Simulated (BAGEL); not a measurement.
# HF/6-31G(d) (density fitting with qzvpp-jkfit, spherical functions) run of GaH5OSi (SMILES O[SiH2][GaH2])

Aim: the energy change on altering one bond length of GaH5OSi at HF/6-31G* (density fitting with qzvpp-jkfit, spherical functions), from 2 runs. 

The calculation is run with BAGEL 1.2.2.

## (1) The system as given

The species is GaH5OSi (8 atoms), typed as a singlet with charge 0. As SMILES, `O[SiH2][GaH2]`. Geometry: a GFN2-xTB relaxation, a rough one for these elements and not checked as a minimum.

Bond lengths: O1–Si2 1.764 Å, Si2–Ga3 2.375 Å, O1–H4 0.962 Å, Si2–H5 1.479 Å, Si2–H6 1.479 Å, Ga3–H7 1.583 Å, Ga3–H8 1.582 Å. Angles: O1–Si2–Ga3 60.2°, O1–Si2–H5 102.5°, O1–Si2–H6 102.5°, Ga3–Si2–H5 127.8°, Ga3–Si2–H6 127.9°, Si2–O1–H4 122.1°, Si2–Ga3–H7 121.8°, Si2–Ga3–H8 121.9°, H5–Si2–H6 103.1°, H7–Ga3–H8 114.9°.

## (2) The energy at HF/6-31G(d) (density fitting with qzvpp-jkfit, spherical functions)

Input file input.json:

```json
{ "bagel": [

{
  "title": "molecule",
  "basis": "6-31gs.json",
  "df_basis": "qzvpp-jkfit",
  "angstrom": true,
  "geometry": [
    { "atom": "O", "xyz": [   -0.763090,   -0.220870,   -0.565070 ] },
    { "atom": "Si", "xyz": [    0.085020,    1.173310,    0.103530 ] },
    { "atom": "Ga", "xyz": [    0.854370,   -1.020670,    0.587990 ] },
    { "atom": "H", "xyz": [   -1.538490,   -0.126980,   -1.127070 ] },
    { "atom": "H", "xyz": [    0.363540,    1.986560,   -1.099410 ] },
    { "atom": "H", "xyz": [   -1.003650,    1.920960,    0.769230 ] },
    { "atom": "H", "xyz": [    1.786010,   -1.818810,   -0.412590 ] },
    { "atom": "H", "xyz": [    0.216300,   -1.893500,    1.743390 ] }
  ]
},
{ "title": "hf" },
{ "title": "print", "file": "orbitals.molden", "orbitals": true }

]}
```

The basis set 6-31G* is read from a file made from the Basis Set Exchange's data (not shown).

Started as:

```
$ BAGEL_NUM_THREADS=1 BAGEL input.json > input.out
```

The log of the run:

```text
* using 1 threads per process

  ===============================================================
  ===============================================================

  *** Geometry ***

  { "atom" : "O", "xyz" : [     -1.442031,     -0.417384,     -1.067828 ] },
  { "atom" : "Si", "xyz" : [      0.160665,      2.217235,      0.195643 ] },
  { "atom" : "Ga", "xyz" : [      1.614525,     -1.928787,      1.111140 ] },
  { "atom" : "H", "xyz" : [     -2.907325,     -0.239957,     -2.129854 ] },
  { "atom" : "H", "xyz" : [      0.686991,      3.754054,     -2.077584 ] },
  { "atom" : "H", "xyz" : [     -1.896624,      3.630088,      1.453634 ] },
  { "atom" : "H", "xyz" : [      3.375070,     -3.437053,     -0.779682 ] },
  { "atom" : "H", "xyz" : [      0.408748,     -3.578196,      3.294530 ] },

  Number of auxiliary basis functions:      561

  Since a DF basis is specified, we compute 2- and 3-index integrals:
    o Being stored without compression. Storage requirement is 0.025 GB

  Number of basis functions:       74
  Number of electrons      :       58

    * METHOD: MOLECULE                             0.31

  *** RHF ***

  === Nuclear Repulsion ===
   256.5241547276

      * DIIS with orbital gradients will be used.

  === RHF iteration (6-31gs.json) ===
      0      -2289.46080688          0.01994771           0.06
      1      -2289.56245172          0.01412547           0.06
      2      -2289.63281266          0.00137994           0.06
      3      -2289.63440387          0.00016774           0.06
      4      -2289.63442766          0.00006283           0.05
      5      -2289.63442997          0.00002237           0.06
      6      -2289.63443033          0.00000666           0.06
      7      -2289.63443037          0.00000181           0.06
      8      -2289.63443038          0.00000069           0.06
      9      -2289.63443038          0.00000032           0.06
     10      -2289.63443038          0.00000007           0.06
     11      -2289.63443038          0.00000003           0.06
     12      -2289.63443038          0.00000001           0.06
     13      -2289.63443038          0.00000000           0.05
    * SCF iteration converged.

    * Permanent dipole moment:
           (    0.284867,    -0.638503,     0.184143) a.u.

    * METHOD: HF                                   1.00

    * METHOD: PRINT                                0.01

  ===============================================================
```

Wall time 1.7 s (1 thread of Intel Xeon 6975P-C (Granite Rapids), shared host); peak memory 0.13 GiB.

## (3) The distorted shape at the same level

Input file input.json:

```json
{ "bagel": [

{
  "title": "molecule",
  "basis": "6-31gs.json",
  "df_basis": "qzvpp-jkfit",
  "angstrom": "true",
  "geometry": [
    { "atom": "O", "xyz": [    0.002583,    0.826511,   -1.951530 ] },
    { "atom": "Si", "xyz": [    0.850693,    2.220691,   -1.282930 ] },
    { "atom": "Ga", "xyz": [    1.620043,    0.026711,   -0.798470 ] },
    { "atom": "H", "xyz": [   -0.772817,    0.920401,   -2.513530 ] },
    { "atom": "H", "xyz": [    1.129213,    3.033941,   -2.485870 ] },
    { "atom": "H", "xyz": [   -0.237977,    2.968341,   -0.617230 ] },
    { "atom": "H", "xyz": [    2.551683,   -0.771429,   -1.799050 ] },
    { "atom": "H", "xyz": [    0.216300,   -1.893500,    1.743390 ] }
  ]
},
{
  "title": "hf",
  "charge": 0
},
{
  "title": "print",
  "file": "orbitals.molden",
  "orbitals": "true"
}

]}
```

The basis set 6-31G* is read from a file made from the Basis Set Exchange's data (not shown).

Started as:

```
$ BAGEL_NUM_THREADS=1 BAGEL input.json > input.out
```

The log of the run:

```text
* using 1 threads per process

  ===============================================================
  ===============================================================

  *** Geometry ***

  { "atom" : "O", "xyz" : [      0.004881,      1.561879,     -3.687857 ] },
  { "atom" : "Si", "xyz" : [      1.607577,      4.196498,     -2.424386 ] },
  { "atom" : "Ga", "xyz" : [      3.061438,      0.050476,     -1.508890 ] },
  { "atom" : "H", "xyz" : [     -1.460412,      1.739306,     -4.749883 ] },
  { "atom" : "H", "xyz" : [      2.133903,      5.733318,     -4.697613 ] },
  { "atom" : "H", "xyz" : [     -0.449711,      5.609352,     -1.166396 ] },
  { "atom" : "H", "xyz" : [      4.821982,     -1.457790,     -3.399712 ] },
  { "atom" : "H", "xyz" : [      0.408748,     -3.578196,      3.294530 ] },

  Number of auxiliary basis functions:      561

  Since a DF basis is specified, we compute 2- and 3-index integrals:
    o Being stored without compression. Storage requirement is 0.025 GB

  Number of basis functions:       74
  Number of electrons      :       58

    * METHOD: MOLECULE                             0.25

  *** RHF ***

  === Nuclear Repulsion ===
   249.5221113283

      * DIIS with orbital gradients will be used.

  === RHF iteration (6-31gs.json) ===
      0      -2289.21680689          0.02066094           0.07
      1      -2289.36911386          0.01518958           0.07
      2      -2289.46294619          0.00159860           0.07
      3      -2289.46576775          0.00050366           0.07
      4      -2289.46595268          0.00019106           0.06
      5      -2289.46599438          0.00004137           0.06
      6      -2289.46599836          0.00001236           0.06
      7      -2289.46599856          0.00000434           0.07
      8      -2289.46599858          0.00000172           0.08
      9      -2289.46599858          0.00000065           0.07
     10      -2289.46599858          0.00000022           0.07
     11      -2289.46599858          0.00000011           0.06
     12      -2289.46599858          0.00000004           0.06
     13      -2289.46599858          0.00000001           0.07
     14      -2289.46599858          0.00000001           0.06
    * SCF iteration converged.

    * Permanent dipole moment:
           (   -0.334042,    -1.900091,     1.727754) a.u.

    * METHOD: HF                                   1.20

    * METHOD: PRINT                                0.01

  ===============================================================
```

It took 1.8 s on 1 thread of Intel Xeon 6975P-C (Granite Rapids), shared host; peak memory 0.13 GiB.

## (4) What came out

At HF/6-31G* (density fitting with qzvpp-jkfit, spherical functions):

| quantity | value |
| --- | --- |
| first shape: total energy | -2289.63443 Eh |
| first shape: dipole moment | 1.84 D |
| first shape: HOMO energy | -9.77 eV |
| first shape: LUMO energy | 2.07 eV |
| first shape: HOMO–LUMO gap | 11.83 eV |
| distorted shape: total energy | -2289.46600 Eh |
| distorted shape: dipole moment | 6.58 D |
| distorted shape: HOMO energy | -6.80 eV |
| distorted shape: LUMO energy | -0.41 eV |
| distorted shape: HOMO–LUMO gap | 6.39 eV |
| energy change with the Ga3–H8 bond stretched from 1.582 to 3.481 Å | 4.583 eV |

What this shows: One bond (distorted shape) is far stretched, which a spin-restricted single reference describes badly; a broken-symmetry solution may lie lower. With the Ga3–H8 bond stretched from 1.582 to 3.481 Å the energy rises by 4.58 eV (106 kcal/mol). The first shape isn't relaxed at this level, so the change isn't measured from a minimum. A restricted reference can't describe the breaking bond well at this length.
